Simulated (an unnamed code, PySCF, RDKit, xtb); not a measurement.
**CHFOSe: from the formula to a structure**

Given the formula CHFOSe and nothing else, which arrangement of the atoms is the most stable in the gas at 298.15 K, and what are its properties?

Plan: many cheap relaxations first (GFN2-xTB), then density-functional screening, relaxation at B3LYP/6-31G*, vibrations and a final energy. The numbers are computed, not measured.

7 further runs of the same task are left out: 2 that didn't finish, 5 set aside as unsound or not needed.

## 1. Drawing up candidates

All bonding patterns within simple valence rules are listed by program: one Lewis structure each, at most two rings and one unusual centre or charged pair. O–O, O–halogen and N–halogen bonds and N–N–N chains are not drawn. That gives 18 candidates.

c007 O=C(F)[SeH]; c013 F/C=[O+]\[Se-]; c018 [CH]O[Se]F; c141 O[Se]#CF; c155 O=[Se]=CF; c277 OC#[Se]F; c283 C#[Se](=O)F; c288 O=[SeH]#CF; c317 [CH]O[Se]F (triplet); c395 O=C[Se]F; c420 F[Se@@]1=CO1; c524 F[C]O[SeH]; c530 F[C]O[SeH] (triplet); c591 O=C=[SeH]F; c743 F/C=[O+]/[Se-]; c800 OC(F)=[Se]; c843 FC1=[SeH]O1; c991 F[C@@H]1O[Se]1.

Candidates are built by distance geometry, with a force field where one applies, in up to four conformers (letters a to d). 10 starts with atoms placed at random are added, to find patterns that the rules miss.

Q: Predict the outcome of this search (final energies at CCSD(T)/def2-TZVPP).

| quantity | value |
| --- | --- |
| lowest structure found | O=C(F)[SeH], singlet, Cs |
| next finalist | OC(F)=[Se], singlet, 12.6 kcal/mol higher in G |
| share at equilibrium, among the finalists | 100.0 % |
| harmonic wavenumbers, lowest and highest (B3LYP/6-31G*) | 263 and 2423 cm⁻¹ |
| rotational constants, same geometry | 0.369, 0.09928, 0.07823 cm⁻¹ |
| dipole moment (PBE0/def2-TZVPD) | 2.58 D |
| HOMO energy (PBE0/def2-TZVPD) | -8.08 eV |
| LUMO energy (PBE0/def2-TZVPD) | -0.97 eV |
| HOMO–LUMO gap (PBE0/def2-TZVPD) | 7.10 eV |
| lowest excitation (TD-B3LYP/def2-SVPD) | 5.22 eV (f = 0.000) |
| strongest of the states computed, same level | 7.74 eV (f = 0.147) |
| lowest triplet excitation, same level, Tamm-Dancoff | 4.72 eV |
| vertical ionisation energy | 10.45 eV |
| vertical electron affinity | -0.50 eV (unbound: the value depends on the basis) |
| vertical triplet less singlet | +4.80 eV |

The lowest structure found is `O=C(F)[SeH]`. The margin of 12.6 kcal/mol over the next finalist is beyond the usual error of the last level; it says nothing of structures that weren't ranked. GFN2-xTB, HF/STO-3G, r2SCAN-D4/def2-SVP, B3LYP/6-31G*, HF/def2-TZVPP and MP2/def2-TZVPP already put its bonding pattern lowest among the structures in one piece. Lowest found is not proven lowest: the search is finite, and each finalist counts with one conformer. The lowest isomer need not be the one that is made and kept in a bottle, which depends on barriers.

One program was a development build of the unnamed code.
